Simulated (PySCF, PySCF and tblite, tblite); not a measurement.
**2-vinylaniline (C₈H₉N): a path driven as rotation about a bond, and NMR exchange**

Aim: the barrier and rate of rotation about a bond in 2-vinylaniline (C₈H₉N) (`C=Cc1ccccc1N`), and what it does to NMR lines.

Programs: PySCF 2.14.0 with density-fitted response routines of our own, and tblite 0.8.0. All values are computed, except where a source is named. Atoms count from 0 throughout.

### 1 The starting structure

18 atoms, charge 0, multiplicity 1; geometry from: force field or distance geometry start.

Bonds of the start (Å): C0–C1 1.34, C0–H10 1.09, C0–H9 1.07, C1–C2 1.47, C1–H11 1.10, C2–C3 1.42, C2–C7 1.41, C3–C4 1.38, C3–H12 1.08, C4–C5 1.38, C4–H13 1.10, C5–C6 1.39, C5–H14 1.10, C6–C7 1.40, C6–H15 1.10, C7–N8 1.41, N8–H16 1.01, N8–H17 1.01.

### 2 GFN2-xTB relaxation, start minimum

Job settings and geometry (Å):

```
{"job": {"xc": "GFN2-xTB", "basis": "xTB", "kind": "relax"}, "charge": 0, "multiplicity": 1}
C     -0.881400    -2.607300    -0.779100
C     -1.046600    -1.553100     0.033300
C     -0.318400    -0.283500    -0.116600
C     -0.356800     0.381600    -1.371900
C      0.245700     1.619600    -1.520700
C      0.857400     2.239400    -0.448100
C      0.892000     1.606500     0.792800
C      0.352400     0.327300     0.969200
N      0.317800    -0.233600     2.263400
H     -0.218200    -2.580000    -1.622700
H     -1.444800    -3.524800    -0.607900
H     -1.717500    -1.622200     0.897200
H     -0.877400    -0.074400    -2.198300
H      0.216300     2.117700    -2.496500
H      1.303600     3.233700    -0.558700
H      1.345900     2.117500     1.650900
H      0.248200    -1.241200     2.250100
H      1.073100     0.083200     2.852100
```

Started as:

```bash
$ OMP_NUM_THREADS=1 python ens_run.py task.json out
```

The driver reads the study from task.json and runs its stages one after another.

Log:

```text
step      E/eV     max force
  0    -669.10511    1.314
  1    -669.15423    0.753
  2    -669.17842    0.387
  3    -669.19790    0.244
  4    -669.20088    0.137
  5    -669.20315    0.127
  6    -669.20673    0.111
  7    -669.20824    0.083
  8    -669.20928    0.072
  9    -669.20997    0.074
 10    -669.21093    0.081
 11    -669.21193    0.076
 12    -669.21279    0.062
 13    -669.21345    0.057
 14    -669.21412    0.070
 15    -669.21486    0.079
 16    -669.21556    0.076
 17    -669.21613    0.062
 18    -669.21661    0.057
 19    -669.21703    0.053
 20    -669.21742    0.044
 21    -669.21782    0.056
 22    -669.21829    0.064
 23    -669.21888    0.062
 24    -669.21953    0.061
 25    -669.22014    0.058
 26    -669.22071    0.064
 27    -669.22133    0.068
 28    -669.22204    0.080
 29    -669.22275    0.085
 30    -669.22347    0.075
 31    -669.22426    0.075
 32    -669.22515    0.084
 33    -669.22602    0.070
 34    -669.22677    0.056
 35    -669.22733    0.054
 36    -669.22775    0.052
 37    -669.22805    0.047
 38    -669.22829    0.041
 39    -669.22849    0.037
 40    -669.22875    0.035
 41    -669.22890    0.038
 42    -669.22913    0.036
 43    -669.22932    0.031
 44    -669.22951    0.034
 45    -669.22967    0.029
 46    -669.22982    0.028
 47    -669.22998    0.033
 48    -669.23014    0.030
 49    -669.23029    0.029
 50    -669.23041    0.026
 51    -669.23052    0.026
 52    -669.23064    0.025
 53    -669.23074    0.022
 54    -669.23082    0.021
 55    -669.23088    0.021
 56    -669.23095    0.021
 57    -669.23102    0.020
 58    -669.23107    0.017
 59    -669.23111    0.016
 60    -669.23115    0.016
 61    -669.23120    0.022
 62    -669.23125    0.018
 63    -669.23128    0.012
 64    -669.23130    0.011
 65    -669.23133    0.018
 66    -669.23137    0.019
 67    -669.23142    0.026
 68    -669.23146    0.020
 69    -669.23150    0.016
 70    -669.23155    0.020
 71    -669.23162    0.021
 72    -669.23167    0.018
 73    -669.23170    0.012
 74    -669.23173    0.010
 75    -669.23174    0.011
 76    -669.23176    0.009
 77    -669.23176    0.007
 78    -669.23177    0.005
 79    -669.23177    0.007
 80    -669.23178    0.007
 81    -669.23179    0.005
 82    -669.23179    0.004
 83    -669.23179    0.004
 84    -669.23180    0.005
 85    -669.23180    0.004
 86    -669.23180    0.003
```

Relaxing gained 0.127 eV and moved the atoms by 0.16 Å on average (rms).

### 3 Relaxed scan, rotation

Job settings and geometry (Å):

```
{"job": {"xc": "GFN2-xTB", "basis": "xTB", "coordinate": [["t", [3, 2, 1, 0], 0.25], ["t", [3, 2, 1, 11], 0.25], ["t", [7, 2, 1, 0], 0.25], ["t", [7, 2, 1, 11], 0.25]], "kind": "drive"}, "charge": 0, "multiplicity": 1}
C     -0.994011    -2.550914    -0.857044
C     -0.926617    -1.603304     0.069178
C     -0.289654    -0.299314    -0.104977
C     -0.283059     0.330146    -1.346677
C      0.276582     1.580714    -1.522120
C      0.843740     2.232521    -0.439009
C      0.858318     1.625835     0.800321
C      0.303886     0.360505     0.988405
N      0.307130    -0.203310     2.251028
H     -0.541184    -2.435803    -1.827454
H     -1.496977    -3.485549    -0.675065
H     -1.381231    -1.777611     1.037264
H     -0.751230    -0.167738    -2.182646
H      0.263023     2.049742    -2.494365
H      1.279616     3.213314    -0.560406
H      1.306263     2.129618     1.646045
H      0.271028    -1.207942     2.297476
H      0.945618     0.215405     2.908389
```

Log:

```text
point  coordinate     E/eV
  0    -43.500     -669.21626
  1    -28.500     -669.18169
  2    -13.400     -669.14903
  3      1.800     -669.13722
  4     17.000     -669.14916
  5     32.000     -669.17001
  6     46.800     -669.17915
  7     61.700     -669.22582
  8     76.300     -669.18676
  9     91.300     -669.12547
 10    107.500     -669.15462
 11    121.900     -669.22960
```

The highest point is number 9, 2.1 kcal/mol above the first.

### 4 Nudged elastic band, leg 1

Changed since step 3:

```diff
@@ -1,2 +1,2 @@
-{"job": {"xc": "GFN2-xTB", "basis": "xTB", "coordinate": [["t", [3, 2, 1, 0], 0.25], ["t", [3, 2, 1, 11], 0.25], ["t", [7, 2, 1, 0], 0.25], ["t", [7, 2, 1, 11], 0.25]], "kind": "drive"}, "charge": 0, "multiplicity": 1}
+{"job": {"xc": "GFN2-xTB", "basis": "xTB", "kind": "neb"}, "charge": 0, "multiplicity": 1}
 C     -0.994011    -2.550914    -0.857044
```

Log:

```text
image   E - E0 / eV
  0       0.0000
  1       0.0302
  2       0.0794
  3       0.0938
  4       0.0670
  5       0.0531
  6       0.0004
```

The highest point is number 3, 2.2 kcal/mol above the first.

### 5 Saddle search, leg 1

Job settings and geometry (Å):

```
{"job": {"xc": "GFN2-xTB", "basis": "xTB", "kind": "saddle"}, "charge": 0, "multiplicity": 1}
C     -0.633728    -2.641900    -0.369607
C     -1.181082    -1.470102    -0.097559
C     -0.459208    -0.183322    -0.203772
C     -0.546451     0.562928    -1.368527
C      0.120532     1.769264    -1.495037
C      0.888467     2.238069    -0.442996
C      0.985878     1.507164     0.724524
C      0.315452     0.293087     0.863819
N      0.357510    -0.396392     2.061876
H      0.396699    -2.724023    -0.677540
H     -1.186894    -3.563987    -0.300154
H     -2.219007    -1.405634     0.209260
H     -1.145442     0.186110    -2.185828
H      0.045428     2.335287    -2.410780
H      1.417438     3.175827    -0.531732
H      1.583280     1.872415     1.548448
H      0.127968    -1.376461     2.009170
H      1.133160    -0.178329     2.666434
```

Log:

```text
step      E/eV     max force
  0    -669.13803   0.0402
  1    -669.13764   0.0699
  2    -669.13783   0.0161
  3    -669.13780   0.0028
lowest wavenumbers (cm-1): -94.4 119.5 206.2 217.8 326.0 358.7
```

Point group C1; 1 imaginary mode, 94i cm⁻¹, carried by C0, H9, H11, C1. It was not shown to link both ends.

### 6 Saddle search, leg 1

Job settings and geometry (Å):

```
{"job": {"xc": "GFN2-xTB", "basis": "xTB", "kind": "saddle"}, "charge": 0, "multiplicity": 1}
C     -0.638256    -2.638993    -0.399318
C     -1.174310    -1.472447    -0.086725
C     -0.454614    -0.184658    -0.198740
C     -0.537577     0.556210    -1.367069
C      0.122538     1.766264    -1.495296
C      0.881414     2.240647    -0.439515
C      0.979405     1.511869     0.729609
C      0.312667     0.296461     0.872071
N      0.348853    -0.390869     2.072849
H      0.376488    -2.715428    -0.757770
H     -1.185839    -3.563388    -0.315245
H     -2.198255    -1.415048     0.266569
H     -1.121785     0.166456    -2.188685
H      0.045801     2.331428    -2.411896
H      1.411026     3.177646    -0.529687
H      1.577170     1.881242     1.550851
H      0.132874    -1.374053     2.017481
H      1.122401    -0.173339     2.680516
```

Log:

```text
step      E/eV     max force
  0    -669.13722   0.0285
  1    -669.13781   0.0041
lowest wavenumbers (cm-1): -92.6 119.8 206.4 218.5 326.1 359.0
```

Point group C1; 1 imaginary mode, 93i cm⁻¹, carried by C0, H9, H11, C1. It was not shown to link both ends.

### 7 Nudged elastic band, leg 2

Job settings and geometry (Å):

```
{"job": {"xc": "GFN2-xTB", "basis": "xTB", "kind": "neb"}, "charge": 0, "multiplicity": 1}
C     -0.637643    -2.667157     0.028608
C     -1.119981    -1.493493    -0.363143
C     -0.425715    -0.208084    -0.323943
C     -0.663974     0.695300    -1.358524
C     -0.027258     1.918307    -1.419730
C      0.857567     2.273734    -0.413715
C      1.080687     1.414354     0.641387
C      0.452284     0.169582     0.709824
N      0.726046    -0.666807     1.774565
H      0.364685    -2.783061     0.404239
H     -1.220770    -3.568914    -0.061437
H     -2.109459    -1.454355    -0.805668
H     -1.354762     0.411547    -2.140441
H     -0.220673     2.591903    -2.240781
H      1.362941     3.227858    -0.444543
H      1.754237     1.698440     1.438525
H      0.015170    -1.351524     1.983261
H      1.113930    -0.210504     2.585947
```

Log:

```text
image   E - E0 / eV
  0       0.0000
  1       0.0313
  2       0.0936
  3       0.1377
  4       0.1168
  5       0.0263
  6      -0.0000
```

The highest point is number 3, 3.2 kcal/mol above the first.

### 8 Saddle search, leg 2

Job settings and geometry (Å):

```
{"job": {"xc": "GFN2-xTB", "basis": "xTB", "kind": "saddle"}, "charge": 0, "multiplicity": 1}
C     -0.923845    -2.666598     0.205889
C     -0.915000    -1.573196    -0.550941
C     -0.350362    -0.243832    -0.352834
C     -0.685464     0.708487    -1.322187
C     -0.161458     1.983164    -1.330270
C      0.778904     2.330703    -0.373262
C      1.115112     1.424766     0.608629
C      0.539542     0.153005     0.668004
N      0.935784    -0.687749     1.688679
H     -0.510963    -2.750551     1.194137
H     -1.371426    -3.571956    -0.170637
H     -1.393908    -1.664546    -1.520905
H     -1.383843     0.426198    -2.097676
H     -0.467070     2.694138    -2.082086
H      1.239481     3.306165    -0.386393
H      1.834563     1.698189     1.369089
H      0.243533    -1.325835     2.039447
H      1.476419    -0.240553     2.413317
```

Log:

```text
step      E/eV     max force
  0    -669.09365   0.0649
  1    -669.09744   0.0998
  2    -669.09998   0.2027
  3    -669.09874   0.0667
  4    -669.10034   0.0867
  5    -669.10245   0.0907
  6    -669.10431   0.0614
  7    -669.10477   0.0346
  8    -669.10481   0.0054
  9    -669.10481   0.0146
 10    -669.10482   0.0010
lowest wavenumbers (cm-1): -166.5 129.3 222.7 257.6 301.1 348.9
```

Point group C1; 1 imaginary mode, 166i cm⁻¹, carried by H9, C0, H11, H16. It was not shown to link both ends.

### 9 Saddle search, leg 2

Job settings and geometry (Å):

```
{"job": {"xc": "GFN2-xTB", "basis": "xTB", "kind": "saddle"}, "charge": 0, "multiplicity": 1}
C     -0.852069    -2.677821     0.181239
C     -0.956589    -1.559702    -0.532131
C     -0.360641    -0.242178    -0.356508
C     -0.688457     0.712579    -1.325282
C     -0.129077     1.972052    -1.347797
C      0.801847     2.316989    -0.381052
C      1.112412     1.415460     0.613696
C      0.533520     0.145189     0.664197
N      0.882249    -0.694194     1.708182
H     -0.229117    -2.800501     1.046931
H     -1.374695    -3.566345    -0.134972
H     -1.568052    -1.614842    -1.426916
H     -1.399331     0.438648    -2.092472
H     -0.408051     2.675902    -2.116262
H      1.266345     3.291844    -0.390100
H      1.816125     1.692211     1.387998
H      0.136051    -1.267093     2.067756
H      1.417532    -0.238198     2.433494
```

Log:

```text
step      E/eV     max force
  0    -669.12547   0.1284
  1    -669.12225   0.0839
  2    -669.11409   0.1484
  3    -669.12079   0.0581
  4    -669.11776   0.0684
  5    -669.11457   0.0749
  6    -669.11098   0.0606
  7    -669.10641   0.0788
  8    -669.10426   0.1096
  9    -669.10455   0.0561
 10    -669.10466   0.0541
 11    -669.10481   0.0060
 12    -669.10482   0.0017
lowest wavenumbers (cm-1): -166.3 129.3 222.9 257.7 301.7 349.0
```

Point group C1; 1 imaginary mode, 166i cm⁻¹, carried by H9, C0, H11, H16. It was not shown to link both ends.

### 10 Shieldings, start: PBE0/pcSseg-1

Job settings and geometry (Å):

```
{"job": {"kind": "nmr", "xc": "PBE0", "basis": "pcSseg-1", "pop": false}, "charge": 0, "multiplicity": 1}
C     -0.994011    -2.550914    -0.857044
C     -0.926617    -1.603304     0.069178
C     -0.289654    -0.299314    -0.104977
C     -0.283059     0.330146    -1.346677
C      0.276582     1.580714    -1.522120
C      0.843740     2.232521    -0.439009
C      0.858318     1.625835     0.800321
C      0.303886     0.360505     0.988405
N      0.307130    -0.203310     2.251028
H     -0.541184    -2.435803    -1.827454
H     -1.496977    -3.485549    -0.675065
H     -1.381231    -1.777611     1.037264
H     -0.751230    -0.167738    -2.182646
H      0.263023     2.049742    -2.494365
H      1.279616     3.213314    -0.560406
H      1.306263     2.129618     1.646045
H      0.271028    -1.207942     2.297476
H      0.945618     0.215405     2.908389
```

Log:

```text
coarse grid: 15336 points
cycle   1  E = -364.4121323600  dE =  1.593e+00  |g| = 4.596e-01  |ddm| = 4.225e+00
cycle   2  E = -364.4110939016  dE =  1.038e-03  |g| = 4.818e-01  |ddm| = 1.108e+00
cycle   3  E = -364.4688134258  dE = -5.772e-02  |g| = 8.605e-02  |ddm| = 5.282e-01
cycle   4  E = -364.4703398469  dE = -1.526e-03  |g| = 4.256e-02  |ddm| = 1.305e-01
cycle   5  E = -364.4708300726  dE = -4.902e-04  |g| = 7.694e-03  |ddm| = 5.657e-02
cycle   6  E = -364.4708423174  dE = -1.224e-05  |g| = 2.941e-03  |ddm| = 8.579e-03
cycle   7  E = -364.4708443027  dE = -1.985e-06  |g| = 8.131e-04  |ddm| = 3.183e-03
final grid: 149008 points
cycle   8  E = -364.5213072952  dE = -4.345e-05  |g| = 8.434e-03  |ddm| = 5.660e-02
cycle   9  E = -364.5213066232  dE =  6.719e-07  |g| = 8.810e-03  |ddm| = 1.844e-02
cycle  10  E = -364.5213252000  dE = -1.858e-05  |g| = 1.061e-03  |ddm| = 9.037e-03
cycle  11  E = -364.5213254784  dE = -2.784e-07  |g| = 3.188e-04  |ddm| = 1.428e-03
cycle  12  E = -364.5213255053  dE = -2.688e-08  |g| = 7.632e-05  |ddm| = 4.005e-04
cycle  13  E = -364.5213255064  dE = -1.184e-09  |g| = 3.080e-05  |ddm| = 9.233e-05
cycle  14  E = -364.5213255067  dE = -2.163e-10  |g| = 7.467e-06  |ddm| = 3.467e-05
converged SCF energy = -364.5213255067

GIAO shielding tensors (ppm)
atom      isotropic    diamagn.    paramagn.     s11        s22        s33       span
  0 C       65.956     255.054    -189.097    -39.711     70.058    167.522    207.233
  1 C       46.595     252.999    -206.404    -75.282     53.760    161.308    236.590
  2 C       60.092     258.571    -198.480    -12.252     25.409    167.118    179.369
  3 C       53.977     251.234    -197.257    -50.640     42.235    170.337    220.977
  4 C       64.198     254.044    -189.846    -39.829     55.758    176.665    216.495
  5 C       51.701     253.823    -202.123    -59.424     39.788    174.739    234.163
  6 C       68.805     254.321    -185.516    -19.765     65.234    160.945    180.711
  7 C       37.804     251.213    -213.410    -48.577      9.740    152.248    200.825
  8 N      191.315     319.146    -127.831    162.335    167.374    244.236     81.900
  9 H       25.788      32.721      -6.934     22.406     24.681     30.276      7.870
 10 H       26.186      28.421      -2.235     23.963     24.762     29.832      5.869
 11 H       24.700      31.999      -7.299     21.724     22.903     29.474      7.751
 12 H       24.078      33.393      -9.315     20.166     23.568     28.500      8.334
 13 H       24.779      30.627      -5.848     21.501     25.784     27.054      5.553
 14 H       24.332      29.841      -5.510     21.277     24.878     26.840      5.562
 15 H       24.986      31.598      -6.613     21.250     24.915     28.792      7.542
 16 H       28.198      33.726      -5.528     19.828     28.716     36.052     16.224
 17 H       28.199      31.827      -3.628     21.142     27.136     36.319     15.177
```

It took 27 s on 1 thread of AMD EPYC 7B13, shared host; peak memory 0.89 GiB.

In short: HOMO -5.85 eV, LUMO -0.78 eV; dipole 1.71 D.

### 11 Shieldings, saddle of leg 2: PBE0/pcSseg-1

Job settings and geometry (Å):

```
{"job": {"kind": "nmr", "xc": "PBE0", "basis": "pcSseg-1", "pop": false}, "charge": 0, "multiplicity": 1}
C     -1.003301    -2.639230     0.249466
C     -0.920264    -1.569623    -0.536948
C     -0.303720    -0.258214    -0.371963
C     -0.621076     0.681354    -1.360801
C     -0.131546     1.969293    -1.356356
C      0.722257     2.363238    -0.337656
C      1.062236     1.463388     0.647046
C      0.569654     0.153726     0.657692
N      1.036643    -0.688904     1.637871
H     -0.585590    -2.737288     1.235702
H     -1.540644    -3.509775    -0.090011
H     -1.423638    -1.655773    -1.494772
H     -1.286211     0.379289    -2.158137
H     -0.408961     2.660214    -2.137809
H      1.119223     3.367316    -0.311790
H      1.730981     1.763222     1.442907
H      0.492058    -1.498401     1.867547
H      1.491900    -0.243832     2.418012
```

Log:

```text
coarse grid: 15336 points
cycle   1  E = -364.4090853272  dE =  1.606e+00  |g| = 4.558e-01  |ddm| = 4.250e+00
cycle   2  E = -364.4096664974  dE = -5.812e-04  |g| = 4.712e-01  |ddm| = 1.080e+00
cycle   3  E = -364.4653423499  dE = -5.568e-02  |g| = 7.969e-02  |ddm| = 4.965e-01
cycle   4  E = -364.4666069652  dE = -1.265e-03  |g| = 4.136e-02  |ddm| = 1.220e-01
cycle   5  E = -364.4670791457  dE = -4.722e-04  |g| = 6.075e-03  |ddm| = 5.470e-02
cycle   6  E = -364.4670873569  dE = -8.211e-06  |g| = 2.231e-03  |ddm| = 7.470e-03
final grid: 149008 points
cycle   7  E = -364.5174055753  dE = -4.061e-05  |g| = 8.688e-03  |ddm| = 6.055e-02
cycle   8  E = -364.5173997435  dE =  5.832e-06  |g| = 1.013e-02  |ddm| = 1.825e-02
cycle   9  E = -364.5174235065  dE = -2.376e-05  |g| = 1.808e-03  |ddm| = 1.021e-02
cycle  10  E = -364.5174243407  dE = -8.342e-07  |g| = 3.025e-04  |ddm| = 1.834e-03
cycle  11  E = -364.5174243603  dE = -1.957e-08  |g| = 1.358e-04  |ddm| = 3.713e-04
cycle  12  E = -364.5174243647  dE = -4.414e-09  |g| = 2.646e-05  |ddm| = 1.577e-04
cycle  13  E = -364.5174243649  dE = -1.623e-10  |g| = 1.008e-05  |ddm| = 3.581e-05
converged SCF energy = -364.5174243649

GIAO shielding tensors (ppm)
atom      isotropic    diamagn.    paramagn.     s11        s22        s33       span
  0 C       72.171     256.496    -184.325    -27.177     79.761    163.931    191.109
  1 C       39.360     250.229    -210.870    -70.948     54.120    134.907    205.855
  2 C       64.742     256.152    -191.410     -6.105     25.759    174.572    180.677
  3 C       45.361     251.942    -206.581    -56.020     38.239    153.866    209.886
  4 C       64.939     253.562    -188.623    -38.663     57.575    175.905    214.568
  5 C       51.832     253.605    -201.773    -58.375     38.461    175.410    233.785
  6 C       66.969     254.916    -187.947    -21.722     67.236    155.392    177.114
  7 C       35.080     249.123    -214.043    -43.594      2.064    146.770    190.364
  8 N      184.793     320.409    -135.615    146.817    172.424    235.139     88.322
  9 H       26.635      34.101      -7.466     23.668     25.218     31.020      7.352
 10 H       26.265      28.007      -1.742     23.950     25.241     29.605      5.655
 11 H       24.726      31.435      -6.708     20.937     23.826     29.417      8.480
 12 H       24.443      32.692      -8.249     21.037     23.851     28.442      7.405
 13 H       24.828      30.238      -5.410     21.615     25.913     26.955      5.340
 14 H       24.373      29.711      -5.338     21.350     24.902     26.867      5.517
 15 H       25.032      31.894      -6.862     21.305     24.727     29.063      7.758
 16 H       27.203      35.622      -8.419     17.504     28.168     35.935     18.431
 17 H       27.783      32.533      -4.750     20.964     27.115     35.270     14.306
```

Run time: 25 s. Hardware: 1 thread of AMD EPYC 7B13, shared host; peak memory 1 GiB.

This run: HOMO -5.86 eV, LUMO -0.80 eV; dipole 1.54 D.

(Part 1 of 3 ends here.)
